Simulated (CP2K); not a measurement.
# CH3Cl3Si (methyltrichlorosilane), step by step, part 2 of 4

CP2K 2026.2. The steps go on from the part before.

**3. The triplet: energy and gradient at UPBE0/6-31G(d) (spherical functions) (run 2)**

mol.inp

```
&GLOBAL
  PROJECT_NAME mol
  RUN_TYPE ENERGY_FORCE
  PRINT_LEVEL MEDIUM
&END GLOBAL

&FORCE_EVAL
  METHOD QUICKSTEP
  &DFT
    BASIS_SET_FILE_NAME ./6_31gs.basis
    POTENTIAL_FILE_NAME POTENTIAL
    MULTIPLICITY 3
    UNRESTRICTED_KOHN_SHAM T
    ! Quickstep
    &QS
      METHOD GAPW
      EPS_DEFAULT 1.0E-10
    &END QS
    &MGRID
      CUTOFF 200
      REL_CUTOFF 50
      NGRIDS 4
    &END MGRID
    ! isolated system
    &POISSON
      PERIODIC NONE
      POISSON_SOLVER WAVELET
    &END POISSON
    ! self-consistent field
    &SCF
      SCF_GUESS ATOMIC
      EPS_SCF 1.0E-06
      MAX_SCF 30
      &OT
        MINIMIZER DIIS
        PRECONDITIONER FULL_ALL
      &END OT
      &OUTER_SCF
        EPS_SCF 1.0E-06
        MAX_SCF 10
      &END OUTER_SCF
    &END SCF
    &XC
      &XC_FUNCTIONAL
        &PBE
          SCALE_X 0.75
          SCALE_C 1.0
        &END PBE
      &END XC_FUNCTIONAL
      &HF
        FRACTION 0.25
        &SCREENING
          EPS_SCHWARZ 1.0E-09
        &END SCREENING
        &MEMORY
          MAX_MEMORY 1750
        &END MEMORY
      &END HF
    &END XC
    ! extra output
    &PRINT
      &MOMENTS
        PERIODIC F
        REFERENCE COM
        MAX_MOMENT 1
      &END MOMENTS
      &MO_CUBES
        NLUMO 5
        NHOMO -1
        WRITE_CUBE F
      &END MO_CUBES
      &HIRSHFELD OFF
      &END HIRSHFELD
    &END PRINT
  &END DFT
  &SUBSYS
    ! vacuum box
    &CELL
      ABC 11.1 11.1 11.1
      PERIODIC NONE
    &END CELL
    &COORD
      C     -0.728900    -0.279600     0.686100
      Si     0.568900     0.197900    -0.528700
      Cl     2.360400    -0.640000    -0.033600
      Cl     0.065900    -0.429500    -2.402200
      Cl     0.801200     2.223000    -0.573800
      H     -0.844500    -1.365200     0.700800
      H     -0.448300     0.061100     1.684800
      H     -1.682600     0.175200     0.410800
    &END COORD
    &TOPOLOGY
      &CENTER_COORDINATES
      &END CENTER_COORDINATES
    &END TOPOLOGY
    &KIND C
      BASIS_SET 6-31Gs
      POTENTIAL ALL
    &END KIND
    &KIND Si
      BASIS_SET 6-31Gs
      POTENTIAL ALL
    &END KIND
    &KIND Cl
      BASIS_SET 6-31Gs
      POTENTIAL ALL
    &END KIND
    &KIND H
      BASIS_SET 6-31Gs
      POTENTIAL ALL
    &END KIND
  &END SUBSYS
  &PRINT
    &FORCES ON
    &END FORCES
  &END PRINT
&END FORCE_EVAL
```

The run is started by

```console
$ OMP_NUM_THREADS=2 cp2k.psmp mol.inp > mol.out
```

The program printed:

```text
CP2K| version string:                                       CP2K version 2026.2
 CP2K| Input file name                                                   mol.inp

 GLOBAL| Basis set file name                                      ./6_31gs.basis
 GLOBAL| Potential file name                                           POTENTIAL
 GLOBAL| Coordinate file name                                      __STD_INPUT__
 GLOBAL| Method name                                                        CP2K
 GLOBAL| Project name                                                        mol
 GLOBAL| Run type                                                   ENERGY_FORCE
 GLOBAL| FFT library                                                       FFTW3
 GLOBAL| Diagonalization library                                       ScaLAPACK
 GLOBAL| Global print level                                               MEDIUM
 GLOBAL| Total number of message passing processes                             1
 GLOBAL| Number of threads for this process                                    2
 GLOBAL| CPU model name                          Intel(R) Xeon(R) Platinum 8488C

 CELL| Volume [angstrom^3]:                                          1367.631000
 CELL| Vector a [angstrom]:      11.100     0.000     0.000   |a| =    11.100000
 CELL| Vector b [angstrom]:       0.000    11.100     0.000   |b| =    11.100000
 CELL| Vector c [angstrom]:       0.000     0.000    11.100   |c| =    11.100000
 CELL| Angle (b,c), alpha [degree]:                                    90.000000
 CELL| Angle (a,c), beta  [degree]:                                    90.000000
 CELL| Angle (a,b), gamma [degree]:                                    90.000000
 CELL| Numerically orthorhombic:                                             YES
 CELL| Periodicity                                                          NONE

 GENERATE|  Preliminary Number of Bonds generated:                             0
 GENERATE|  Achieved consistency in connectivity generation.

 DFT| Spin unrestricted (spin-polarized) Kohn-Sham calculation               UKS
 DFT| Multiplicity                                                             3
 DFT| Number of spin states                                                    2
 DFT| Charge                                                                   0
 DFT| Self-interaction correction (SIC)                                       NO
 DFT| Cutoffs: density                                              1.000000E-10
 DFT|          gradient                                             1.000000E-10
 DFT|          tau                                                  1.000000E-10
 DFT|          cutoff_smoothing_range                               0.000000E+00
 DFT| XC density smoothing                                                  NONE
 DFT| XC derivatives                                                          PW

 FUNCTIONAL| PBE:

 QS| Method:                                                                GAPW
 QS| Density plane wave grid type                        NON-SPHERICAL FULLSPACE
 QS| Number of grid levels:                                                    4
 QS| Density cutoff [a.u.]:                                                100.0
 QS| Multi grid cutoff [a.u.]: 1) grid level                               100.0
 QS|                           2) grid level                                33.3
 QS|                           3) grid level                                11.1
 QS|                           4) grid level                                 3.7
 QS| Grid level progression factor:                                          3.0
 QS| Relative density cutoff [a.u.]:                                        25.0
 QS| Interaction thresholds: eps_pgf_orb:                                1.0E-05
 QS|                         eps_filter_matrix:                          0.0E+00
 QS|                         eps_core_charge:                            1.0E-12
 QS|                         eps_rho_gspace:                             1.0E-10
 QS|                         eps_rho_rspace:                             1.0E-10
 QS|                         eps_gvg_rspace:                             1.0E-05
 QS|                         eps_ppl:                                    1.0E-02
 QS|                         eps_ppnl:                                   1.0E-07
 QS| GAPW|      One center basis from orbital basis primitives
 QS| GAPW|                   eps_fit:                                    1.0E-04
 QS| GAPW|                   eps_iso:                                    1.0E-12
 QS| GAPW|                   eps_svd:                                    1.0E-08
 QS| GAPW|                   eps_cpc:                                    1.0E-10
 QS| GAPW|   atom-r-grid: quadrature:                                     GC_LOG
 QS| GAPW|      atom-s-grid:  max l :                                          4
 QS| GAPW|      max_l_rho0 :                                                   2

 ATOMIC KIND INFORMATION

  1. Atomic kind: C                                     Number of atoms:       1

     Orbital Basis Set                                                    6-31Gs

       Number of orbital shell sets:                                           4
       Number of orbital shells:                                               6
       Number of primitive Cartesian functions:                               11
       Number of Cartesian basis functions:                                   15
       Number of spherical basis functions:                                   14
       Norm type:                                                              2

[... 236 lines left out ...]
  Step     Update method      Time    Convergence         Total energy    Change
[... 20 lines left out ...]
  Hartree energy:                                             186.09623048406232
[... 1 line left out ...]
  Hartree-Fock Exchange energy:                               -27.31659362730294
[... 6 lines left out ...]
  outer SCF iter =    1 RMS gradient =   0.72E-03 energy =      -1709.0320549665
[... 31 lines left out ...]
  Core Hamiltonian energy:                                   -963.94579224016991
[... 1 line left out ...]
  Exchange-correlation energy:                                -14.94225330678826
[... 5 lines left out ...]
  Total energy:                                             -1709.19053048864384
[... 14 lines left out ...]
  Step     Update method      Time    Convergence         Total energy    Change
[... 19 lines left out ...]
  Hartree energy:                                             185.86901348524859
[... 1 line left out ...]
  Hartree-Fock Exchange energy:                               -27.34303683143003
[... 6 lines left out ...]
  outer SCF iter =    3 RMS gradient =   0.14E-04 energy =      -1709.4649507125
[... 31 lines left out ...]
  Core Hamiltonian energy:                                  -1043.18897981512464
[... 1 line left out ...]
  Exchange-correlation energy:                                -14.55858065544237
[... 5 lines left out ...]
  Total energy:                                             -1767.05176987670529
[... 14 lines left out ...]
  Step     Update method      Time    Convergence         Total energy    Change
[... 19 lines left out ...]
  Hartree energy:                                             198.68062851267368
[... 1 line left out ...]
  Hartree-Fock Exchange energy:                               -30.96194113064382
[... 6 lines left out ...]
  outer SCF iter =    5 RMS gradient =   0.10E-02 energy =      -1734.6545568455
[... 31 lines left out ...]
  Core Hamiltonian energy:                                   -698.43619624353244
[... 1 line left out ...]
  Exchange-correlation energy:                                -15.32552998995325
[... 5 lines left out ...]
  Total energy:                                             -1447.74614120512319
[... 14 lines left out ...]
  Step     Update method      Time    Convergence         Total energy    Change
[... 19 lines left out ...]
  Hartree energy:                                             271.99399376217900
[... 1 line left out ...]
  Hartree-Fock Exchange energy:                               -22.04623266259431
[... 6 lines left out ...]
  outer SCF iter =    7 RMS gradient =   0.26E-02 energy =      -1264.9980561072
[... 31 lines left out ...]
  Core Hamiltonian energy:                                   -366.70780945246929
[... 1 line left out ...]
  Exchange-correlation energy:                                -16.15088482534717
[... 5 lines left out ...]
  Total energy:                                             -1119.87041742780775
[... 14 lines left out ...]
  Step     Update method      Time    Convergence         Total energy    Change
[... 7 lines left out ...]
  Leaving inner SCF loop after reaching    30 steps.

  Electronic density on regular grids:        -41.3523138375       32.6476861625
  Core density on regular grids:               74.0000000000       -0.0000000000
  Hard and soft densities (Lebedev):          -77.3616060837      -52.4007979760
  Total Rho_soft + Rho1_hard - Rho1_soft      -66.3131219453
  Total charge density (r-space):               7.6868780547
  Total Rho_soft + Rho0_soft (g-space):         7.6868762287

  Overlap energy of the core charge distribution:               0.00000255071914
  Self energy of the core charge distribution:               -755.53185493051456
  Core Hamiltonian energy:                                   -187.33776245962946
  Hartree energy:                                             320.98924383090895
  Exchange-correlation energy:                                -17.02416302662576
  Hartree-Fock Exchange energy:                               -15.50131407930220

  GAPW| Exc from hard and soft atomic rho1:                   -36.02825764682672
  GAPW| local Eh = 1 center integrals:                       -252.82186873849832

  Total energy:                                              -943.25597449976897

  outer SCF iter =    9 RMS gradient =   0.13E-01 energy =       -943.2559744998

  ----------------------------------- OT ---------------------------------------
  Minimizer      : DIIS                : direct inversion
                                         in the iterative subspace
                                         using   7 DIIS vectors
                                         safer DIIS on
  Preconditioner : FULL_ALL            : diagonalization, state selective
  Precond_solver : DEFAULT
  stepsize       :    0.15000000                  energy_gap     :    0.08000000
  eps_taylor     :   0.10000E-15                  max_taylor     :             4
  ----------------------------------- OT ---------------------------------------

  Step     Update method      Time    Convergence         Total energy    Change
  ------------------------------------------------------------------------------
     1 OT DIIS     0.15E+00    1.8     0.04982628      -943.4128176969 -1.57E-01
     2 OT SD       0.15E+00    0.9     0.05259564      -943.8925143191 -4.80E-01
     3 OT SD       0.15E+00    0.9     0.05598187      -944.5478818839 -6.55E-01
[... 26 lines of this table left out ...]
    30 OT SD       0.15E+00    0.9     0.02552557      -943.6716291280 -3.96E-01

  Leaving inner SCF loop after reaching    30 steps.

  Electronic density on regular grids:        -41.1888234971       32.8111765029
  Core density on regular grids:               74.0000000000       -0.0000000000
  Hard and soft densities (Lebedev):          -76.9229352252      -51.4632846271
  Total Rho_soft + Rho1_hard - Rho1_soft      -66.6484740952
  Total charge density (r-space):               7.3515259048
  Total Rho_soft + Rho0_soft (g-space):         7.3515240706

  Overlap energy of the core charge distribution:               0.00000255071914
  Self energy of the core charge distribution:               -755.53185493051456
  Core Hamiltonian energy:                                   -183.12663515368854
  Hartree energy:                                             313.72777443648056
  Exchange-correlation energy:                                -17.04984538522933
  Hartree-Fock Exchange energy:                               -15.95759027611443

  GAPW| Exc from hard and soft atomic rho1:                   -36.88677172261787
  GAPW| local Eh = 1 center integrals:                       -248.84670864707635

  Total energy:                                              -943.67162912804122

  outer SCF iter =   10 RMS gradient =   0.26E-01 energy =       -943.6716291280

  ----------------------------------- OT ---------------------------------------
  Minimizer      : DIIS                : direct inversion
                                         in the iterative subspace
                                         using   7 DIIS vectors
                                         safer DIIS on
  Preconditioner : FULL_ALL            : diagonalization, state selective
  Precond_solver : DEFAULT
  stepsize       :    0.15000000                  energy_gap     :    0.08000000
  eps_taylor     :   0.10000E-15                  max_taylor     :             4
  ----------------------------------- OT ---------------------------------------

  Step     Update method      Time    Convergence         Total energy    Change
  ------------------------------------------------------------------------------
     1 OT DIIS     0.15E+00    1.8     0.05548799      -944.0831953602 -4.12E-01
     2 OT DIIS     0.15E+00    0.9     0.05527117      -944.6071561142 -5.24E-01
     3 OT SD       0.15E+00    0.9     0.05552479      -944.9917504457 -3.85E-01
[... 26 lines of this table left out ...]
    30 OT SD       0.15E+00    0.9     0.01761422      -942.3671310740  2.45E-02

  Leaving inner SCF loop after reaching    30 steps.

  Electronic density on regular grids:        -41.8663365681       32.1336634319
  Core density on regular grids:               74.0000000000       -0.0000000000
  Hard and soft densities (Lebedev):          -77.0960632676      -51.7931511730
  Total Rho_soft + Rho1_hard - Rho1_soft      -67.1692486627
  Total charge density (r-space):               6.8307513373
  Total Rho_soft + Rho0_soft (g-space):         6.8307494275

  Overlap energy of the core charge distribution:               0.00000255071914
  Self energy of the core charge distribution:               -755.53185493051456
  Core Hamiltonian energy:                                   -179.78647804264361
  Hartree energy:                                             310.46003179462468
  Exchange-correlation energy:                                -17.38551081974355
  Hartree-Fock Exchange energy:                               -16.03103742783010

  GAPW| Exc from hard and soft atomic rho1:                   -36.55670842929910
  GAPW| local Eh = 1 center integrals:                       -247.53557576935691

  Total energy:                                              -942.36713107404398

  outer SCF iter =   11 RMS gradient =   0.18E-01 energy =       -942.3671310740
  outer SCF loop FAILED to converge after   11 iterations or  330 steps

 *******************************************************************************
 *   ___                                                                       *
 *  /   \                                                                      *
 * [ABORT]                                                                     *
 *  \___/     SCF run NOT converged. To continue the calculation regardless,   *
 *    |             please set the keyword IGNORE_CONVERGENCE_FAILURE.         *
 *  O/|                                                                        *
 * /| |                                                                        *
 * / \                                                            qs_scf.F:702 *
 *******************************************************************************

 ===== Routine Calling Stack =====

            4 scf_env_do_scf
            3 qs_energies
            2 qs_forces
            1 CP2K
```

Wall time 5.1 min (2 threads of Intel Xeon Platinum 8488C (Sapphire Rapids), shared host); peak memory 0.8 GiB.

The iterations ended before the threshold was met.

Run 3 isn't shown in full; the table further down has it.

(Part 2 of 4 ends here.)
